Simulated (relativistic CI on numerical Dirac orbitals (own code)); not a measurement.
**Ions of oganesson: ground levels and radial parameters**

Aim: one configuration for each member; how do the lowest level, the moment, the spin-orbit parameter and the size of the open shell change?

Method: Dirac-Coulomb-Breit CI, KLI orbitals optimised for each configuration, model QED (radiative potential, 1s self-energy scaled to tabulated hydrogen-like ionisation energies), valence Slater integrals scaled by 0.9. Code: relativistic CI on numerical Dirac orbitals (own code) version 3.

## Step 1: What is computed

| Quantity | Value |
| --- | --- |
| members | Og¹¹¹⁺ [He] 2s2 2p3, Og¹¹²⁺ [He] 2s2 2p2, Og¹¹³⁺ [He] 2s2 2p, Og¹¹⁵⁺ [He] 2s |
| Slater scale | 0.9 |

## Step 2: Og¹¹¹⁺, [He] 2s2 2p3

Settings, as recorded:

```ini
atom Og  Z=118  charge=111  electrons=7
nucleus A=295  rms_radius_fm=6.1352
hamiltonian dirac-coulomb  breit=on  qed=on  c_scale=1
orbitals kli  potential=per-configuration
slater_scale 0.9
correlation none
mixing on
configurations
  [He] 2s2 2p3
end
```

On the command line:

```bash
$ python run_levels.py task.json out
```

The settings of every run stand in task.json; they run in order.

From the run's result record (rounded, not every field):

```text
status: converged
levels [i, E_cm, J2, conf, term, w_term, jj, w_jj, g, tau_s]:
  - [0, 0, 3, "2p3", "2P*", 0.4983, "2p3/2", 1, 1.238, "-"]
  - [1, 1.222462e+08, 3, "2p3", "4S*", 0.5555, "2p1/2 2p3/2^2", 1, 1.384, 4.052e-14]
  - [2, 1.2225645e+08, 5, "2p3", "2D*", 1, "2p1/2 2p3/2^2", 1, 1.089, 1.868e-13]
  - [3, 1.2325081e+08, 1, "2p3", "2P*", 1, "2p1/2 2p3/2^2", 1, 0.5, 7.5e-14]
  - [4, 2.4669108e+08, 3, "2p3", "2P*", 0.5017, "2p3/2^3", 1, 1.235, 2.432e-14]
lines, the strongest and those to the lowest levels [upper, lower, type, S_au, A_per_s, branching]:
  - [1, 0, "M1", 1.972, 2.429e+13, 0.9842]
  - [2, 0, "M1", 0.4879, 4.008e+12, 0.7486]
  - [3, 0, "M1", 0.4885, 1.233e+13, 0.9252]
  - [4, 1, "M1", 1.95, 2.534e+13, 0.6162]
  - [4, 2, "M1", 0.4924, 6.397e+12, 0.1556]
n_levels_all: 5
total_energy [Ha]: -28913.409261
configurations [conf, odd, states, E_av_cm, breit_Ha, qed_Ha, corr_Ha]:
  - ["2p3", 1, 20, 1.22789e+08, 51.81, 58.44, "-"]
radial 2p3 [Ha, bohr]: {"<r^-3>(2p)": 98001.0, "<r^1>(2p)": 0.035914, "<r^2>(2p)": 0.001652, "<r^4>(2p)": 5.9418e-06, "F2(2p,2p)": 10.968, "zeta(2p)": 375.16}
```

Run time: 0.041 s. Hardware: 1 thread, shared host.

## Step 3: Og¹¹²⁺, [He] 2s2 2p2

Settings, as recorded:

```ini
atom Og  Z=118  charge=112  electrons=6
nucleus A=295  rms_radius_fm=6.1352
hamiltonian dirac-coulomb  breit=on  qed=on  c_scale=1
orbitals kli  potential=per-configuration
slater_scale 0.9
correlation none
mixing on
configurations
  [He] 2s2 2p2
end
```

From the record:

```text
status: converged
levels [i, E_cm, J2, conf, term, w_term, jj, w_jj, g, tau_s]:
  - [0, 0, 0, "2p2", "3P", 0.6689, "2p1/2^2", 1, "-", "-"]
  - [1, 1.2309735e+08, 2, "2p2", "3P", 1, "2p1/2 2p3/2", 1, 1.42, 6.067e-14]
  - [2, 1.2310323e+08, 4, "2p2", "1D", 0.6645, "2p1/2 2p3/2", 1, 1.052, 1.28e-12]
  - [3, 2.4790057e+08, 4, "2p2", "3P", 0.6645, "2p3/2^2", 1, 1.235, 3.601e-14]
  - [4, 2.4890696e+08, 0, "2p2", "1S", 0.6689, "2p3/2^2", 1, "-", 3.535e-14]
lines, the strongest and those to the lowest levels [upper, lower, type, S_au, A_per_s, branching]:
  - [1, 0, "M1", 0.9827, 1.648e+13, 1]
  - [3, 1, "M1", 1.219, 1.278e+13, 0.4603]
  - [3, 2, "M1", 1.229, 1.289e+13, 0.464]
  - [3, 2, "E2", 2.176e-06, 1.475e+12, 0.05313]
  - [4, 1, "M1", 0.4862, 2.612e+13, 0.9231]
n_levels_all: 5
total_energy [Ha]: -27244.057885
configurations [conf, odd, states, E_av_cm, breit_Ha, qed_Ha, corr_Ha]:
  - ["2p2", 0, 15, 1.64881e+08, 46.79, 57.01, "-"]
radial 2p2 [Ha, bohr]: {"<r^-3>(2p)": 99124.0, "<r^1>(2p)": 0.035749, "<r^2>(2p)": 0.0016365, "<r^4>(2p)": 5.8248e-06, "F2(2p,2p)": 11.019, "zeta(2p)": 378.67}
```

It took 0.043 s on 1 thread, shared host.

## Step 4: Og¹¹³⁺, [He] 2s2 2p

Settings, as recorded:

```ini
atom Og  Z=118  charge=113  electrons=5
nucleus A=295  rms_radius_fm=6.1352
hamiltonian dirac-coulomb  breit=on  qed=on  c_scale=1
orbitals kli  potential=per-configuration
slater_scale 0.9
correlation none
mixing on
configurations
  [He] 2s2 2p
end
```

From the record:

```text
status: converged
levels [i, E_cm, J2, conf, term, w_term, jj, w_jj, g, tau_s]:
  - [0, 0, 1, "2p", "2P*", 1, "2p1/2", 1, 0.4983, "-"]
  - [1, 1.2566519e+08, 3, "2p", "2P*", 1, "2p3/2", 1, 1.235, 7.066e-14]
lines, the strongest and those to the lowest levels [upper, lower, type, S_au, A_per_s, branching]:
  - [1, 0, "M1", 0.978, 1.309e+13, 0.9247]
  - [1, 0, "E2", 1.214e-06, 1.065e+12, 0.07526]
n_levels_all: 2
total_energy [Ha]: -24988.410004
configurations [conf, odd, states, E_av_cm, breit_Ha, qed_Ha, corr_Ha]:
  - ["2p", 1, 6, 8.37768e+07, 42.16, 55.56, "-"]
radial 2p [Ha, bohr]: {"<r^-3>(2p)": 100260.0, "<r^1>(2p)": 0.035587, "<r^2>(2p)": 0.0016214, "<r^4>(2p)": 5.7134e-06, "zeta(2p)": 382.22}
```

It took 0.038 s on 1 thread, shared host.

## Step 5: Og¹¹⁵⁺, [He] 2s

Settings, as recorded:

```ini
atom Og  Z=118  charge=115  electrons=3
nucleus A=295  rms_radius_fm=6.1352
hamiltonian dirac-coulomb  breit=on  qed=on  c_scale=1
orbitals kli  potential=per-configuration
slater_scale 0.9
correlation none
mixing on
configurations
  [He] 2s
end
```

From the record:

```text
status: converged
levels [i, E_cm, J2, conf, term, w_term, jj, w_jj, g]:
  - [0, 0, 1, "2s", "2S", 1, "2s", 1, 1.836]
n_levels_all: 1
total_energy [Ha]: -20369.242682
configurations [conf, odd, states, E_av_cm, breit_Ha, qed_Ha, corr_Ha]:
  - ["2s", 0, 2, 0, 33.55, 49.29, "-"]
radial 2s [Ha, bohr]: {"<r^1>(2s)": 0.034929, "<r^2>(2s)": 0.0015176, "<r^4>(2s)": 4.3432e-06}
```

Run time: 0.034 s. Hardware: 1 thread, shared host.

## Step 6: The trend

```
   ion  open shell  lowest level  LS (%)      g  moment (μB)   ζ (cm⁻¹)  F² (cm⁻¹)  <r> (bohr)
Og¹¹¹⁺          2p  2P°3/2 + 2D°      50  1.238         2.40  8.234e+07    2407185      0.0359
Og¹¹²⁺          2p           3P0      67      -         0.00  8.311e+07    2418401      0.0357
Og¹¹³⁺          2p        2P°1/2     100  0.498         0.43  8.389e+07          -      0.0356
Og¹¹⁵⁺          2s         2S1/2     100  1.836         1.59          -          -      0.0349
```

ζ, F² and <r> are unscaled and averaged over j; the moment is g√(J(J+1)) of the lowest level.

## Step 7: Outcome

```
           quantity                                                         value
      lowest levels  Og¹¹¹⁺ 2P°3/2 + 2D°, Og¹¹²⁺ 3P0, Og¹¹³⁺ 2P°1/2, Og¹¹⁵⁺ 2S1/2
     largest moment                                              2.40 μB (Og¹¹¹⁺)
<r>, first and last                                     2p 0.0359, 2s 0.0349 bohr
```

**Reading.** The open shell changes along the series (2p, 2s), so ζ and <r> compare only within one shell. The largest moment belongs to Og¹¹¹⁺. For Og¹¹¹⁺, Og¹¹²⁺ the LS label holds under 70 % of the lowest level: spin-orbit coupling mixes terms. Some configurations were taken from lighter ions with as many electrons.
